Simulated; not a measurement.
**BiS: what a guessed cell relaxes into**

Where does this trial cell of BiS go when cell and atoms are let free?

Computed with an electronic-structure code (DFT PBE, scalar-relativistic, plane waves, PAW, unless a step's input says otherwise).

## 1. The structure to begin with

It takes space group Fm-3m (No. 225, cubic). Conventional cell: a = 5.615 Å, b = 5.615 Å, c = 5.615 Å, α = 90.00°, β = 90.00°, γ = 90.00°. Bi (site symmetry m-3m) has 6 S at 2.81 Å as nearest neighbours. S (site symmetry m-3m) has 6 Bi at 2.81 Å as nearest neighbours.

Structure file:

```xyz
2
Lattice="0.0000 2.8073 2.8073 2.8073 0.0000 2.8073 2.8073 2.8073 0.0000" Properties=species:S:1:pos:R:3 pbc="T T T"
Bi    0.0000    0.0000    0.0000
S     2.8073    2.8073    2.8073
```

The cell is invented: species swapped into a database cell of InTe (Fm-3m, No. 225), with Bi on the In sites and S on the Te sites. Lengths come from tabulated atomic sizes and are only a guess.

## 2. The guess as it stands, on a coarse mesh

input.yaml reads:

```yaml
crystal:
  lattice:
    - [0.0, 2.80734042, 2.80734042]
    - [2.80734042, 0.0, 2.80734042]
    - [2.80734042, 2.80734042, 0.0]
  atoms:
    - { symbol: Bi, position: [0.0, 0.0, 0.0] }
    - { symbol: S, position: [0.5, 0.5, 0.5] }
basis:
  ecutwfc: 420
kpoints:
  mp_grid: { grid: [6, 6, 6] }
hamiltonian:
  xc: pbe
scf:
  occupations: { method: gaussian, width: 0.1 }
  lower_state_search: "off"
output:
  forces: true
  stress: true
  eigenvalues: true
```

On the command line:

```console
dft run input.yaml --threads 1 --pin off --max-ram 2048MiB --backend cpu --events-out ev --progress --plain --runs-dir out
```

The program printed (excerpt; [...] marks lines left out):

```text
[...]
SCF converged after 6 iterations
Free energy (F): -13298.348968 eV
[...]
E sigma→0 (E₀):  -13298.344599 eV
Entropy (-TS):   -0.008738 eV (-4.369 meV/atom)
Fermi energy:    12.681767 eV
[...]
--- Forces (eV/Å), atoms counted from 1 ---
  atom   1  Bi    -0.00000000     0.00000000    -0.00000000
  atom   2  S      0.00000000     0.00000000     0.00000000
[...]
--- Stress (GPa, compression-positive) ---
       15.899299      -0.000000      -0.000000
        0.000000      15.899299      -0.000000
        0.000000       0.000000      15.899299
  P = ⅓ Tr σ = 15.8993 GPa (158.993 kbar)
--- Band table (eV; the first three rows and the last of 16) ---
  k-point 0: bands = ["-11.0682", "-11.0682", "-11.0682", "-11.0646", "-11.0646", "-3.9871", "4.4483", "8.5206", "8.5206", "8.5206", "15.9865", "15.9865", "15.9865", "17.5424", "17.5424"]
[...]
```

It took 1.1 s on 1 thread of AMD EPYC 7R43 (Zen 3), shared host; peak memory 0.34 GiB.

Read-out: pressure 15.9 GPa, largest force 0.00 eV/Å, gap on this mesh none (metal). A cheap, loose relaxation comes first.

## 3. A loose first relaxation

Edit input.yaml of step 2 so:

```diff
@@ -21 +21,6 @@
   eigenvalues: true
+relax:
+  adjacent_minimum: "off"
+  f_tol: 0.04
+  max_steps: 70
+  cell: { stress_tol: 0.4 }
```

On the command line:

```console
dft run input.yaml --threads 1 --pin off --max-ram 2048MiB --backend cpu --events-out ev --progress --plain --runs-dir out
```

The program printed:

```text
Warning: RAYON_NUM_THREADS=1 ignored (pool sized by the plan → 1); use --threads N
Engine: dft, x86_64-unknown-linux-gnu
Pseudopotentials: kind: paw
Pseudopotential: Bi, paw, valence charge 15, recommended cutoff 420 eV (normal), Bi.paw
Pseudopotential: S, paw, valence charge 6, recommended cutoff 420 eV (normal), S.paw
Functional definition: PBE
  parameter kappa = 0.804
  parameter beta = 0.06672455060314922
  exchange = pbe_x(kappa = kappa, mu = beta*pi^2/3)
  correlation = pbe_c(beta = beta)
Crystal: 2 atoms, lattice volume = 44.250 Å³
Basis set: ecut = 420 eV, 893 PW (Γ), exchange–correlation on 54×54×54 points (8 copies of the dense FFT grid, shifted against one another)
Bands: 15, of which v1, the nominal top of the filled ones, is band 11 counted from 1 (10 counted from 0)
Symmetry: 48 space group operations
Space group: Fm-3m (ITA 225), of the structure as read, at distance tolerance 3.5e-5 Å
k-points: 16 of 216
Non-local potential: Bi, projectors of the file, l = 0: 2, l = 1: 2, l = 2: 2, l = 3: 2
Non-local potential: S, projectors of the file, l = 0: 2, l = 1: 2, l = 2: 2
PAW form: soft (Blöchl's): semilocal exchange-correlation on the pseudo side does not see the compensation charge
PAW one-centre angular grid: Bi, 590 points (default); XC on 64 Gauss nodes
PAW one-centre angular grid: S, 110 points (default); XC on 64 Gauss nodes
Initial density: superposition of atomic densities (neutral atoms: chi_scale 0, normalization atom), corrected by the library's trained network
Initial wavefunctions: pseudopotential atomic-orbital guess
Functional: x = pbe(κ = 0.804, μ = 0.2195149727645171), c = pbe(β = 0.06672455060314922)
SCF iter   1: F=—  HF=-13298.351039 eV  |F-HF|=—  |Δ(HF+E_count)|=         —  Δρ=1.88e-3  dr2=2.80e-3  ethr=1.77e-3  ⟨swp⟩=5.8  Hψ=1284  notcnv=0
preconditioner: auto → none  [insulator: Δε(μ)=0.151 eV  Ē_g=19.201 eV  σ=0.100 eV  W_gap=0.69  n_scr=14 (ndim 8)  ℏωp=25.6 eV  f_vac=0.000  D(μ)=1.65/eV (n_scr^D=14)  ε∞_Penn≈2.8]
SCF iter   2: F=—  HF=-13298.348944 eV  |F-HF|=—  |Δ(HF+E_count)|=   2.10e-3  Δρ=1.10e-3  dr2=5.70e-4  ethr=1.33e-5  ⟨swp⟩=2.2  Hψ=502  notcnv=0
SCF iter   3: F=—  HF=-13298.348933 eV  |F-HF|=—  |Δ(HF+E_count)|=   1.13e-5  Δρ=2.93e-4  dr2=6.06e-5  ethr=2.72e-6  ⟨swp⟩=2.1  Hψ=326  notcnv=0
SCF iter   4: F=—  HF=-13298.348968 eV  |F-HF|=—  |Δ(HF+E_count)|=   3.49e-5  Δρ=6.14e-5  dr2=9.97e-7  ethr=2.88e-7  ⟨swp⟩=2.8  Hψ=386  notcnv=0
iter 5 did not close the SCF: its close was put off for the readings that it lacked (scf_convergence_deferred on its scf_iter line)
SCF iter   5: F=-13298.348968 eV  HF=-13298.348968 eV  |F-HF|=1.50e-8  |Δ(HF+E_count)|=   2.13e-7  Δρ=8.43e-6  dr2=1.71e-8  ethr=4.75e-9  ⟨swp⟩=2.0  Hψ=403  notcnv=0
SCF iter   6: F=-13298.348968 eV  HF=-13298.348968 eV  |F-HF|=2.52e-9  |Δ(HF+E_count)|=   1.89e-8  Δρ=2.72e-6  dr2=3.37e-9  ethr=8.13e-11  ⟨swp⟩=3.6  Hψ=954  notcnv=0
SCF 1 converged in 6 iterations: F = -13298.348968 eV  dr2 = 3.37e-9
relax step   1: F+E_penalty+E_count = -13298.34896826 eV  Δ(F+E_penalty+E_count) = +0.000e0 eV  max|allowed force component| = 1.762e-29 eV/Å  Δτ_max = 0.0000 Å  P = +15.899 GPa  Ω = 44.250 Å³  (6 SCF iters, dr2 threshold 1.00e-7 eV, accepted)
Crystal: 2 atoms, lattice volume = 51.042 Å³
Basis set: ecut = 420 eV, 965 PW (Γ), exchange–correlation on 54×54×54 points (8 copies of the dense FFT grid, shifted against one another)
Initial density: handed on by an earlier stage of this run
Initial wavefunctions: those handed on with the density
iter 1 solved again at ethr=6.34e-5 eV; its pass at ethr=3.10e-3 eV (dr2=1.33e-2 eV) is discarded
SCF iter   1: F=—  HF=-13298.702027 eV  |F-HF|=—  |Δ(HF+E_count)|=         —  Δρ=3.95e-3  dr2=1.28e-2  ethr=6.34e-5  ⟨swp⟩=1.0  Hψ=1839  notcnv=0
preconditioner: auto → Kerker (q_TF=auto, 2.353 Å⁻¹)  [metal: Δε(μ)=0.016 eV  Ē_g=18.635 eV  σ=0.100 eV  W_gap=0.09  n_scr=14 (ndim 8)  ℏωp=23.8 eV  f_vac=0.000  D(μ)=3.40/eV (n_scr^D=26)]
SCF iter   2: F=—  HF=-13298.700492 eV  |F-HF|=—  |Δ(HF+E_count)|=   1.54e-3  Δρ=2.79e-3  dr2=6.40e-3  ethr=6.12e-5  ⟨swp⟩=1.0  Hψ=240  notcnv=0
SCF iter   3: F=—  HF=-13298.700003 eV  |F-HF|=—  |Δ(HF+E_count)|=   4.88e-4  Δρ=6.00e-4  dr2=2.77e-4  ethr=3.05e-5  ⟨swp⟩=2.2  Hψ=334  notcnv=0
SCF iter   4: F=—  HF=-13298.700169 eV  |F-HF|=—  |Δ(HF+E_count)|=   1.66e-4  Δρ=2.01e-4  dr2=2.06e-5  ethr=1.32e-6  ⟨swp⟩=2.3  Hψ=362  notcnv=0
SCF iter   5: F=—  HF=-13298.700243 eV  |F-HF|=—  |Δ(HF+E_count)|=   7.40e-5  Δρ=5.90e-5  dr2=1.65e-6  ethr=9.80e-8  ⟨swp⟩=2.0  Hψ=326  notcnv=0
SCF iter   6: F=-13298.700247 eV  HF=-13298.700246 eV  |F-HF|=2.42e-7  |Δ(HF+E_count)|=   3.16e-6  Δρ=1.46e-5  dr2=1.09e-7  ethr=9.52e-10  ⟨swp⟩=7.0  Hψ=1278  notcnv=0
SCF 2 converged in 6 iterations: F = -13298.700247 eV  dr2 = 1.09e-7
relax step   2: F+E_penalty+E_count = -13298.70024671 eV  Δ(F+E_penalty+E_count) = -3.513e-1 eV  max|allowed force component| = 2.761e-30 eV/Å  Δτ_max = 0.0000 Å  P = +2.353 GPa  Ω = 51.042 Å³  energy of the carried Pulay correction = -1.421e-3 eV  (6 SCF iters, dr2 threshold 2.00e-7 eV, accepted)
Crystal: 2 atoms, lattice volume = 52.439 Å³
iter 1 solved again at ethr=2.47e-6 eV; its pass at ethr=3.10e-3 eV (dr2=5.19e-4 eV) is discarded
SCF iter   1: F=—  HF=-13298.712578 eV  |F-HF|=—  |Δ(HF+E_count)|=         —  Δρ=6.89e-4  dr2=4.47e-4  ethr=2.47e-6  ⟨swp⟩=2.0  Hψ=1630  notcnv=0
preconditioner: auto → none  [insulator: Δε(μ)=0.324 eV  Ē_g=18.666 eV  σ=0.100 eV  W_gap=0.54  n_scr=14 (ndim 8)  ℏωp=23.5 eV  f_vac=0.000  D(μ)=3.60/eV (n_scr^D=50)  ε∞_Penn≈2.6]
SCF iter   2: F=—  HF=-13298.712491 eV  |F-HF|=—  |Δ(HF+E_count)|=   8.71e-5  Δρ=3.53e-4  dr2=8.13e-5  ethr=2.13e-6  ⟨swp⟩=2.4  Hψ=416  notcnv=0
SCF iter   3: F=—  HF=-13298.712516 eV  |F-HF|=—  |Δ(HF+E_count)|=   2.51e-5  Δρ=5.58e-5  dr2=2.69e-6  ethr=3.87e-7  ⟨swp⟩=1.2  Hψ=255  notcnv=0
iter 4 did not close the SCF: its close was put off for the readings that it lacked (scf_convergence_deferred on its scf_iter line)
SCF iter   4: F=-13298.712516 eV  HF=-13298.712516 eV  |F-HF|=4.53e-8  |Δ(HF+E_count)|=   2.07e-7  Δρ=1.35e-5  dr2=3.30e-8  ethr=1.28e-8  ⟨swp⟩=2.9  Hψ=408  notcnv=0
iter 5 did not close the SCF: its close was put off for the readings that it lacked (scf_convergence_deferred on its scf_iter line)
SCF iter   5: F=-13298.712516 eV  HF=-13298.712516 eV  |F-HF|=2.42e-10  |Δ(HF+E_count)|=   4.94e-8  Δρ=1.77e-6  dr2=1.92e-9  ethr=1.57e-10  ⟨swp⟩=2.0  Hψ=365  notcnv=0
SCF iter   6: F=-13298.712516 eV  HF=-13298.712516 eV  |F-HF|=1.09e-11  |Δ(HF+E_count)|=  7.71e-10  Δρ=2.31e-7  dr2=1.80e-11  ethr=9.16e-12  ⟨swp⟩=1.0  Hψ=733  notcnv=0
SCF 3 converged in 6 iterations: F = -13298.712516 eV  dr2 = 1.80e-11
relax step   3: F+E_penalty+E_count = -13298.71251595 eV  Δ(F+E_penalty+E_count) = -1.227e-2 eV  max|allowed force component| = 1.170e-29 eV/Å  Δτ_max = 0.0000 Å  P = +0.564 GPa  Ω = 52.439 Å³  energy of the carried Pulay correction = -1.688e-3 eV  (6 SCF iters, dr2 threshold 2.00e-7 eV, accepted)
Crystal: 2 atoms, lattice volume = 52.962 Å³
Basis set: ecut = 420 eV, 1037 PW (Γ), exchange–correlation on 54×54×54 points (8 copies of the dense FFT grid, shifted against one another)
iter 1 solved again at ethr=4.62e-7 eV; its pass at ethr=3.10e-3 eV (dr2=9.70e-5 eV) is discarded
SCF iter   1: F=—  HF=-13298.713230 eV  |F-HF|=—  |Δ(HF+E_count)|=         —  Δρ=2.46e-4  dr2=5.89e-5  ethr=4.62e-7  ⟨swp⟩=3.0  Hψ=1608  notcnv=0
preconditioner: auto → none  [insulator: Δε(μ)=0.312 eV  Ē_g=18.643 eV  σ=0.100 eV  W_gap=0.54  n_scr=14 (ndim 8)  ℏωp=23.4 eV  f_vac=0.000  D(μ)=3.64/eV (n_scr^D=50)  ε∞_Penn≈2.6]
SCF iter   2: F=—  HF=-13298.713255 eV  |F-HF|=—  |Δ(HF+E_count)|=   2.48e-5  Δρ=1.26e-4  dr2=1.04e-5  ethr=2.81e-7  ⟨swp⟩=2.3  Hψ=411  notcnv=0
SCF iter   3: F=—  HF=-13298.713254 eV  |F-HF|=—  |Δ(HF+E_count)|=   1.01e-6  Δρ=2.04e-5  dr2=3.66e-7  ethr=4.96e-8  ⟨swp⟩=1.1  Hψ=253  notcnv=0
iter 4 did not close the SCF: its close was put off for the readings that it lacked (scf_convergence_deferred on its scf_iter line)
SCF iter   4: F=-13298.713254 eV  HF=-13298.713254 eV  |F-HF|=6.12e-9  |Δ(HF+E_count)|=   2.24e-8  Δρ=4.99e-6  dr2=4.46e-9  ethr=1.74e-9  ⟨swp⟩=3.0  Hψ=412  notcnv=0
iter 5 did not close the SCF: its close was put off for the readings that it lacked (scf_convergence_deferred on its scf_iter line)
SCF iter   5: F=-13298.713254 eV  HF=-13298.713254 eV  |F-HF|=7.28e-12  |Δ(HF+E_count)|=   8.38e-9  Δρ=5.93e-7  dr2=2.19e-10  ethr=2.12e-11  ⟨swp⟩=2.0  Hψ=331  notcnv=0
SCF iter   6: F=-13298.713254 eV  HF=-13298.713254 eV  |F-HF|=0.00e0  |Δ(HF+E_count)|=  1.00e-10  Δρ=7.97e-8  dr2=1.98e-12  ethr=1.04e-12  ⟨swp⟩=1.0  Hψ=658  notcnv=0
SCF 4 converged in 6 iterations: F = -13298.713254 eV  dr2 = 1.98e-12
relax step   4: F+E_penalty+E_count = -13298.71325366 eV  Δ(F+E_penalty+E_count) = -7.377e-4 eV  max|allowed force component| = 1.118e-29 eV/Å  Δτ_max = 0.0000 Å  P = -0.046 GPa  Ω = 52.962 Å³  energy of the carried Pulay correction = -1.786e-3 eV  (6 SCF iters, dr2 threshold 2.00e-7 eV, accepted)
Basis set: ecut = 420 eV, 1037 PW (Γ), exchange–correlation on 60×60×60 points (8 copies of the dense FFT grid, shifted against one another)
Initial wavefunctions: pseudopotential atomic-orbital guess (no wavefunctions were taken with the density)
iter 1 solved again at ethr=3.21e-6 eV; its pass at ethr=3.10e-3 eV (dr2=6.74e-4 eV) is discarded
SCF iter   1: F=—  HF=-13298.708772 eV  |F-HF|=—  |Δ(HF+E_count)|=         —  Δρ=1.10e-3  dr2=1.73e-5  ethr=3.21e-6  ⟨swp⟩=2.6  Hψ=1844  notcnv=0
preconditioner: auto → none  [insulator: Δε(μ)=0.314 eV  Ē_g=18.650 eV  σ=0.100 eV  W_gap=0.54  n_scr=14 (ndim 8)  ℏωp=23.4 eV  f_vac=0.000  D(μ)=3.64/eV (n_scr^D=50)  ε∞_Penn≈2.6]
SCF iter   2: F=—  HF=-13298.713272 eV  |F-HF|=—  |Δ(HF+E_count)|=   4.50e-3  Δρ=5.51e-4  dr2=3.98e-6  ethr=8.26e-8  ⟨swp⟩=2.1  Hψ=327  notcnv=0
SCF iter   3: F=—  HF=-13298.714749 eV  |F-HF|=—  |Δ(HF+E_count)|=   1.48e-3  Δρ=6.54e-5  dr2=8.67e-8  ethr=1.89e-8  ⟨swp⟩=2.4  Hψ=327  notcnv=0
SCF iter   4: F=—  HF=-13298.714768 eV  |F-HF|=—  |Δ(HF+E_count)|=   1.92e-5  Δρ=2.95e-6  dr2=2.66e-9  ethr=4.13e-10  ⟨swp⟩=2.2  Hψ=403  notcnv=0
iter 5 did not close the SCF: its close was put off for the readings that it lacked (scf_convergence_deferred on its scf_iter line)
SCF iter   5: F=-13298.714768 eV  HF=-13298.714768 eV  |F-HF|=3.42e-10  |Δ(HF+E_count)|=   1.75e-8  Δρ=5.87e-7  dr2=1.04e-10  ethr=1.27e-11  ⟨swp⟩=2.0  Hψ=404  notcnv=0
SCF iter   6: F=-13298.714768 eV  HF=-13298.714768 eV  |F-HF|=3.27e-11  |Δ(HF+E_count)|=  3.80e-10  Δρ=1.80e-7  dr2=1.12e-11  ethr=1.00e-12  ⟨swp⟩=2.4  Hψ=905  notcnv=0
SCF 5 converged in 6 iterations: F = -13298.714768 eV  dr2 = 1.12e-11
relax step   5: F+E_penalty+E_count = -13298.71476785 eV  Δ(F+E_penalty+E_count) = -1.514e-3 eV  max|allowed force component| = 1.841e-29 eV/Å  Δτ_max = 0.0000 Å  P = -0.037 GPa  Ω = 52.962 Å³  stress off target by 3.75e-2 GPa  SCF on the basis re-selected at this cell (its energy is not comparable with the rows above)  (6 SCF iters)
basis re-selected at this cell: Δ(F+E_penalty+E_count) = -1.514e-3 eV, ΔP = +0.009 GPa vs the last step (what re-selecting the basis moved, of the pressure what is left beyond the Pulay correction that the steps carried, after the strain that the cell walked since its last selection, with what the two solves' SCF thresholds leave and, on support functions, any second-order correction that the steps lacked; it is no measure of the basis error at this ecutwfc). The dense FFT grid was sized anew with the basis: this SCF ran on 30×30×30 points, the steps before it on 27×27×27, so part of this shift can come from that change (see relax.cell in the input reference). This SCF's stress stands 3.75e-2 GPa from its target on what of the cell is left free (relax.cell.stress_tol is 4.00e-1 GPa) and its largest allowed force component is 1.84e-29 eV/Å (relax.f_tol is 4.00e-2 eV/Å): within both
SCF converged after 6 iterations
Free energy (F): -13298.714768 eV
Harris-Foulkes:  -13298.714768 eV  (|F-HF|=3.27e-11)
Internal energy: -13298.696560 eV  (E = F + TS)
E sigma→0 (E₀):  -13298.705664 eV
Entropy (-TS):   -0.018208 eV (-9.104 meV/atom)
Fermi energy:    9.718138 eV
--- Per-component energies (eV) ---
  E_band       = -106.026698
  E_kinetic    = 405.849109
  E_local      = -1622.926886  (includes V_loc(G=0)·N_el)
  E_nonlocal   = 590.244963
  E_hartree    = 521.230346
  E_xc         = -248.060380
  E_vxc        = -231.052252  (∫ρ·V_xc dr)
  E_paw        = -11262.862804  (= ΣΔE_a)
  E_vpaw       = -290.601874  (= ΣTr[D̂ρ^β])
  E_aug_tail   = -0.000423  (compensation charges beyond the density's cutoff)
  E_ewald      = -1682.170485
  E_smearing   = -0.018208  (= −TS)
  E_closure    = 0.000000  (closes the sum)
  Σ components = -13298.714768   (vs F -13298.714768, Δ=0.00e0)
--- Forces (eV/Å), atoms counted from 1 ---
  atom   1  Bi    -0.00000000     0.00000000    -0.00000000
  atom   2  S      0.00000000     0.00000000    -0.00000000
  max |Σ_I F_I| component: 2.42e-29 eV/Å
--- Stress (GPa, compression-positive) ---
       -0.037468      -0.000000      -0.000000
       -0.000000      -0.037468       0.000000
       -0.000000       0.000000      -0.037468
  P = ⅓ Tr σ = -0.0375 GPa (-0.375 kbar)
--- Band table (eV; the first three rows and the last of 16) ---
  k-point 0: bands = ["-13.9450", "-13.9450", "-13.9450", "-13.9355", "-13.9355", "-5.3823", "0.7842", "6.2799", "6.2799", "6.2799", "12.3289", "12.3289", "12.3289", "14.9656", "14.9656"]
  k-point 1: bands = ["-13.9440", "-13.9430", "-13.9430", "-13.9351", "-13.9351", "-5.1211", "0.1867", "6.3522", "6.3522", "6.5892", "10.9331", "11.3604", "11.3604", "14.8370", "15.5309"]
  k-point 2: bands = ["-13.9455", "-13.9455", "-13.9419", "-13.9278", "-13.9278", "-4.4029", "-1.1005", "6.5577", "6.5577", "7.1812", "9.1991", "10.0064", "10.0064", "15.5566", "16.9715"]
  k-point 15: bands = ["-13.9590", "-13.9458", "-13.9298", "-13.9282", "-13.9192", "-3.4757", "-1.2557", "3.5357", "4.3883", "6.3903", "10.6397", "12.4020", "13.0463", "14.4740", "17.6123"]
--- Relaxed structure (4 steps of the walk, 4 accepted, 1 SCFs on fresh bases) ---
  F+E_penalty+E_count = -13298.71476785 eV   max|allowed force component| = 1.841e-29 eV/Å   (the final SCF, on the basis selected at the relaxed cell)
  cell:  # Å, volume = 52.9618 Å³
    - [2.8661468024256577e-34, 2.9806490561649364, 2.9806490561649364]
    - [2.9806490561649364, -5.541217119695842e-34, 2.9806490561649364]
    - [2.9806490561649364, 2.9806490561649364, -1.2738430082238896e-35]
  atoms:
    - { symbol: Bi, position: [-2.0123653203183285e-33, 7.317692073884829e-34, 2.195307622165449e-33] }
    - { symbol: S, position: [0.49999999999999994, 0.49999999999999994, 0.49999999999999994] }
```

It took 3.7 s on 1 thread of AMD EPYC 7R43 (Zen 3), shared host; peak memory 0.36 GiB.

Step by step:

```csv
step,energy from step 1 (eV/cell),largest force component (eV/Å),pressure (GPa),volume (Å³)
1,0.0000,0.0000,15.90,44.25
2,-0.3513,0.0000,2.35,51.04
3,-0.3635,0.0000,0.56,52.44
4,-0.3643,0.0000,-0.05,52.96
5,-0.3658,0.0000,-0.04,52.96
```

Step 1 is the start. Step 5 repeats the geometry before it on a plane-wave basis chosen anew for that cell, so its energy need not be comparable with the rows above.

Lengths and angles in the start's conventional setting:

|  | before | after | change |
| --- | --- | --- | --- |
| a (Å) | 5.615 | 5.961 | +6.2 % |
| b (Å) | 5.615 | 5.961 | +6.2 % |
| c (Å) | 5.615 | 5.961 | +6.2 % |
| volume (Å³/atom) | 22.13 | 26.48 | +19.7 % |
| shortest distance (Å) | 2.807 | 2.981 | +6.2 % |
| space group (0.01 Å) | Fm-3m | Fm-3m | same |

Forces and stress were held to the start's 48 operations: a distortion of lower symmetry was not tested.

(Part 1 of 2 ends here.)
